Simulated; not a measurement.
# TeMoO: how the settings move a single-point run

How sensitive is a single-point run of TeMoO to its settings? A reference run comes first, then one run with altered input. The cell is built on a prototype (Janus 1T monolayer) and needn't be the phase found in nature.

Program: an electronic-structure code. Level of theory: reference: DFT, HSE06, plane waves, PAW. These are calculated values, not measurements.

2 further runs of the same task are left out: 1 for a known fault of the program, 1 that didn't finish.

### 1 The system as given

The structure is trigonal, space group P3m1 (No. 156). Conventional cell: a = 3.229 Å, b = 3.229 Å, c = 29.973 Å, α = 90.00°, β = 90.00°, γ = 120.00°. Mo (site symmetry 3m) is surrounded by 3 O at 2.07 Å and 3 Te at 2.74 Å. O (site symmetry 3m) has 3 Mo at 2.07 Å as nearest neighbours. Te (site symmetry 3m) is surrounded by 3 Mo at 2.74 Å.

Structure file:

```
CELL_PARAMETERS angstrom
3.22879 0.00000 0.00000
-1.61440 2.79621 0.00000
0.00000 0.00000 29.97316
ATOMIC_POSITIONS crystal
Mo 0.00000 0.00000 0.31253
O 0.33333 0.66667 0.34267
Te 0.66667 0.33333 0.24561
```

### 2 Reference

input.yaml

```yaml
crystal:
  lattice:
    - [3.2287902937, 0.0, 0.0]
    - [-1.6143951469, 2.7962144178, 0.0]
    - [0.0, 0.0, 29.9731591336]
  atoms:
    - { symbol: Mo, position: [0.0, 0.0, 0.3125316802] }
    - { symbol: O, position: [0.3333333333, 0.6666666667, 0.3426671695] }
    - { symbol: Te, position: [0.6666666667, 0.3333333333, 0.2456070974] }
  periodic: [true, true, false]
kpoints:
  mp_grid: { grid: [6, 6, 1] }
hamiltonian:
  xc: hse06
scf:
  occupations: { method: fermi_dirac, width: 0.02 }
  n_extra_bands: 4
output:
  forces: true
  stress: true
  eigenvalues: true
  write_density: true
  write_potential: true
  elf: true
  volumetric_format: npy
```

On the command line:

```bash
> dft run input.yaml --threads 4 --pin off --max-ram 4608MiB --backend cpu --events-out ev --progress --plain --runs-dir out
```

Output, shortened:

```text
Warning: output.stress: scf.convergence.dr2_threshold = 1e-7 eV (the SCF's general default) is looser than the 3e-10 eV advised for a printed stress (1e-10 eV for each atom of the cell: 3). What an SCF threshold leaves in a stress goes as its square root, and in the free energy as the [...]
Warning: output.stress: scf.exx.energy_threshold = 1e-6 eV is looser than the 3e-8 eV advised for a stress under a hybrid functional (1e-8 eV for each atom of the cell: 3). Every SCF of the exchange loop can meet its threshold on dr2 while the loop round them stops early: no threshold on [...]
Warning: RAYON_NUM_THREADS=4 ignored (pool sized by the plan → 4); use --threads N
scf.n_extra_bands = 4 over 18 filled bands (N_el = 36.0): the run solves 22 bands
[...]
Pseudopotentials: kind: paw
Pseudopotential: Mo, paw, valence charge 14, recommended cutoff 420 eV (normal), Mo.paw
Pseudopotential: O, paw, valence charge 6, recommended cutoff 420 eV (normal), O.paw
Pseudopotential: Te, paw, valence charge 16, recommended cutoff 420 eV (normal), Te.paw
Functional definition: HSE06
[...]
Crystal: 3 atoms, lattice volume = 270.609 Å³
Basis set: ecut = 420 eV, 5381 PW (Γ), exchange–correlation on 48×48×432 points (8 copies of the dense FFT grid, shifted against one another)
Bands: 22, of which v1, the nominal top of the filled ones, is band 18 counted from 1 (17 counted from 0)
Symmetry: 6 space group operations
Space group: P3m1 (ITA 156), of the structure as read, at distance tolerance 6.5e-5 Å
k-points: 7 of 36 (time reversal used)
[...]
SCF iter   1: F=—  HF=-12502.880468 eV  |F-HF|=—  |Δ(HF+E_count)|=         —  Δρ=3.97e-3  dr2=3.36e-2  ethr=1.77e-3  ⟨swp⟩=8.9  Hψ=679  notcnv=0
[...]
Frozen-core exchange: fock
[...]
SCF 2 stopped early in 8 iterations: F = -12508.607690 eV  dr2 = 2.11e-6
[...]
hybrid outer 1: dexx = +2.676e-2 eV, tail = 8.57e-5 eV
[...]
Frozen-core exchange: fock
[...]
hybrid outer 2: dexx = +1.231e-6 eV, tail = 2.59e-8 eV, Δε = 1.60e-3 eV (about 4.54e-5 eV left of the loop's levels), ΔF = 1.25e-2 eV/Å (tail 1.39e-3)
[...]
Frozen-core exchange: fock
[...]
SCF iter   5: F=-12508.607643 eV  HF=-12508.607643 eV  |F-HF|=6.55e-11  |Δ(HF+E_count)|=  3.69e-10  Δρ=1.35e-7  dr2=6.00e-11  ethr=1.00e-12  ⟨swp⟩=4.3  Hψ=374  notcnv=0
[...]
hybrid outer 3: dexx = +8.412e-9 eV, tail = 1.56e-10 eV, Δε = 1.08e-4 eV (about 9.01e-6 eV left of the loop's levels), ΔF = 3.86e-4 eV/Å (tail 3.43e-4)
WARN: The output density's exchange-correlation potential varies sharply where the density is thin. Do not read a vacuum level from v_tot or v_xc, or from such a field of the output density. On a cell that repeats whose density bears no net charge and no dipole along the vacuum's axis use [...]
hybrid SCF converged: 3 outer / 21 inner (+12 warm-up), last move |dexx| = 8.41e-9 eV, tail = 1.56e-10 eV
Stability not checked: this state was not tested for a lower state beside it, because the functional holds exact exchange (a hybrid, or Hartree-Fock), whose exchange loop this test does not read (fock_operator; see scf.lower_state_search)
Free energy (F): -12508.607643 eV
Frozen-core exchange: fock
[...]
E sigma→0 (E₀):  -12508.606873 eV
Entropy (-TS):   -0.001540 eV (-0.513 meV/atom)
Fermi energy:    -4.505023 eV
[...]
--- Forces (eV/Å), atoms counted from 1 ---
  atom   1  Mo    -0.00000000     0.00000000     0.07840793
  atom   2  O      0.00000000     0.00000000    -0.34869398
  atom   3  Te     0.00000000    -0.00000000     0.27031934
[...]
--- 2D stress c σ (N/m, compression-positive) ---
       -2.346402      -0.000000       0.000000
       -0.000000      -2.346402       0.000000
        0.000000       0.000000       0.000000
  P = ½ c Tr σ = -2.3464 N/m
--- Band table (eV; the first three rows and the last of 7) ---
  k-point 0: bands = ["-70.7260", "-45.0794", "-45.0794", "-44.9516", "-44.9516", "-44.9471", "-43.4630", "-43.2079", "-43.2079", "-26.3966", "-20.4126", "-12.0556", "-11.6594", "-11.6594", "-9.7490", "-5.5702", "-5.5702", "-4.2001", "-3.3218", "-3.3218", "-1.6121", "-0.5301"]
[...]
  the weakly bound empty levels are not read free of the cell's end (exact_exchange)
```

Run time: 1.9 min. Hardware: 4 threads of Arm Neoverse N1, shared host; peak memory 3.2 GiB.

### 3 Variant: occupations.method methfessel_paxton, occupations.width 0.5

Changes to input.yaml since step 2:

```diff
@@ -15,3 +15,3 @@
 scf:
-  occupations: { method: fermi_dirac, width: 0.02 }
+  occupations: { method: methfessel_paxton, width: 0.5 }
   n_extra_bands: 4
@@ -21,5 +21 @@
   eigenvalues: true
-  write_density: true
-  write_potential: true
-  elf: true
-  volumetric_format: npy
```

On the command line:

```bash
> dft run input.yaml --threads 4 --pin off --max-ram 4608MiB --backend cpu --events-out ev --progress --plain --runs-dir out
```

Output, shortened:

```text
Warning: output.stress: scf.convergence.dr2_threshold = 1e-7 eV (the SCF's general default) is looser than the 3e-10 eV advised for a printed stress (1e-10 eV for each atom of the cell: 3). What an SCF threshold leaves in a stress goes as its square root, and in the free energy as the [...]
Warning: output.stress: scf.exx.energy_threshold = 1e-6 eV is looser than the 3e-8 eV advised for a stress under a hybrid functional (1e-8 eV for each atom of the cell: 3). Every SCF of the exchange loop can meet its threshold on dr2 while the loop round them stops early: no threshold on [...]
Warning: RAYON_NUM_THREADS=4 ignored (pool sized by the plan → 4); use --threads N
scf.n_extra_bands = 4 over 18 filled bands (N_el = 36.0): the run solves 22 bands
[...]
[... 5 set-up lines as earlier in the session ...]
[...]
Crystal: 3 atoms, lattice volume = 270.609 Å³
[...]
hybrid outer 3: dexx = +1.758e-8 eV, tail = 5.15e-10 eV, Δε = 1.93e-4 eV (about 2.03e-5 eV left of the loop's levels), ΔF = 2.25e-4 eV/Å (tail 4.45e-4)
hybrid SCF converged: 3 outer / 24 inner (+13 warm-up), last move |dexx| = 1.76e-8 eV, tail = 5.15e-10 eV
Stability not checked: this state was not tested for a lower state beside it, because the functional holds exact exchange (a hybrid, or Hartree-Fock), whose exchange loop this test does not read (fock_operator; see scf.lower_state_search)
Free energy (F): -12508.585567 eV
Frozen-core exchange: fock
[...]
E sigma→0 (E₀):  -12508.602242 eV
Entropy (-TS):   0.066701 eV (22.234 meV/atom)
Fermi energy:    -4.479641 eV
[...]
--- Forces (eV/Å), atoms counted from 1 ---
  atom   1  Mo    -0.00000000     0.00000000    -0.02250121
  atom   2  O     -0.00000000     0.00000000    -0.30728147
  atom   3  Te     0.00000000    -0.00000000     0.32976711
[...]
--- 2D stress c σ (N/m, compression-positive) ---
       -2.433249      -0.000000       0.000000
       -0.000000      -2.433249       0.000000
        0.000000       0.000000       0.000000
  P = ½ c Tr σ = -2.4332 N/m
--- Band table (eV; the first three rows and the last of 7) ---
[... band rows left out ...]
[...]
  the weakly bound empty levels are not read free of the cell's end (exact_exchange)
```

Wall time 2 min (4 threads of Arm Neoverse N1, shared host); peak memory 3.2 GiB.

Changing the smearing moves the energy by +1.5 meV/atom (σ→0 values).

### 4 Side by side

```csv
run,ending,energy change,gap (eV),force (eV/Å),cycles,time
reference,converged,0,0.00,0.35,33,1.9 min
"1: occupations.method methfessel_paxton, occupations.width 0.5",converged,+1.5 meV/atom (σ→0),0.00,0.33,37,2 min
```

Times don't compare one to one where runs were asked for different outputs or read a saved state (see the inputs); cycles may leave out searches for a lower state.

Residual by cycle in the longest SCF loop of each run; runs are numbered as in the table. The quantity is the density residual dr2, in eV.

```csv
cycle,reference,run 1
1,0.0336,0.033
2,0.204,0.0104
3,0.34,0.0229
4,0.174,0.104
5,0.00574,0.00466
6,1.2e-4,1.7e-4
8,9.5e-7,9.4e-7
9,3.0e-8,3.0e-8
10,2.9e-8,2.0e-8
11,6.9e-9,2.7e-9
12,3.2e-10,1.6e-9
13,-,7.6e-11
```

Changing the smearing moves the energy by +1.5 meV/atom (σ→0 values). The reference leaves spin out although Mo can carry a moment, so its state need not be the lowest.
